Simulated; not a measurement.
# TaO3: the cost of one run

Computed with an electronic-structure code (DFT PBE+D3(BJ), scalar-relativistic, plane waves, PAW, unless a step's input says otherwise).

26 further runs of the same task are left out: 26 set aside as unsound or not needed.

## Step 1: The system as given

It takes space group P3m1 (No. 156, trigonal). The conventional cell has a = 3.028 Å, b = 3.028 Å, c = 19.253 Å, α = 90.00°, β = 90.00°, γ = 120.00°. Ta (site symmetry 3m) has 6 O at 2.08 Å as nearest neighbours. O (site symmetry 3m) is surrounded by 1 O at 0.74 Å. O (site symmetry 3m) is surrounded by 3 Ta at 2.08 Å.

Coordinates:

```cif
data_structure
_symmetry_space_group_name_H-M 'P3m1'
_symmetry_Int_Tables_number 156
_cell_length_a 3.0284
_cell_length_b 3.0284
_cell_length_c 19.2526
_cell_angle_alpha 90.000
_cell_angle_beta 90.000
_cell_angle_gamma 120.000
_cell_volume 152.91
loop_
_atom_site_label
_atom_site_type_symbol
_atom_site_symmetry_multiplicity
_atom_site_Wyckoff_symbol
_atom_site_fract_x
_atom_site_fract_y
_atom_site_fract_z
_atom_site_occupancy
Ta1 Ta 1 a 0.00000 0.00000 0.26627 1
O1 O 1 b 0.33333 0.66667 0.32477 1
O2 O 1 c 0.66667 0.33333 0.20776 1
O3 O 1 b 0.33333 0.66667 0.36320 1
```

This is the geometry of the first run shown, built on a cell relaxed beforehand with the same method.

## Step 2: What is varied

Atoms count from 1 in the order of the input.

O is moved along a line over the surface and along the normal, above a rigid substrate.

First coordinate, position of O4 along the long diagonal of the hexagonal surface cell, from above O2: 9 values from 0.00 to 4.66 Å, periodic. Second coordinate, height of O4 above the plane of O2: 8 values from 0.01 to 3.07 Å.

Nothing else is relaxed. Points are written as (first, second).

## Step 3: Grid point (0.00 Å, 0.74 Å)

A dipole layer in the vacuum cancels the field that periodic copies would set up if the slab's two faces differ.

input.yaml reads:

```yaml
crystal:
  lattice:
    - [3.0283507987, 0.0, 0.0]
    - [-1.5141753994, 2.6226287233, 0.0]
    - [0.0, 0.0, 19.2525760668]
  atoms:
    - { symbol: Ta, position: [0.0, 0.0, 0.266265045] }
    - { symbol: O, position: [0.3333333333, 0.6666666667, 0.3247656856] }
    - { symbol: O, position: [0.6666666667, 0.3333333333, 0.2077644044] }
    - { symbol: O, position: [0.3333333333, 0.6666666667, 0.3632021005], spin: 2.0 }
basis:
  ecutwfc: 420
kpoints:
  mp_grid: { grid: [9, 9, 1] }
hamiltonian:
  xc: pbe
  pseudopotentials: { kind: paw, paw: { folder: soft_1 } }
  dispersion: d3bj
scf:
  occupations: { method: gaussian, width: 0.1 }
output:
  forces: true
  eigenvalues: true
  populations: true
magnetization:
  spin_polarized: true
efield:
  axis: 3
  dipole_correction: true
  ramp_width: 0.04
```

Launch:

```
$ dft run input.yaml --threads 1 --pin off --max-ram 3072MiB --backend cpu --events-out ev --progress --plain --runs-dir out
```

Q: Estimate wall time and peak memory on 1 thread of Arm Neoverse V1, shared host.

About 17 s, with a peak of 0.38 GiB.
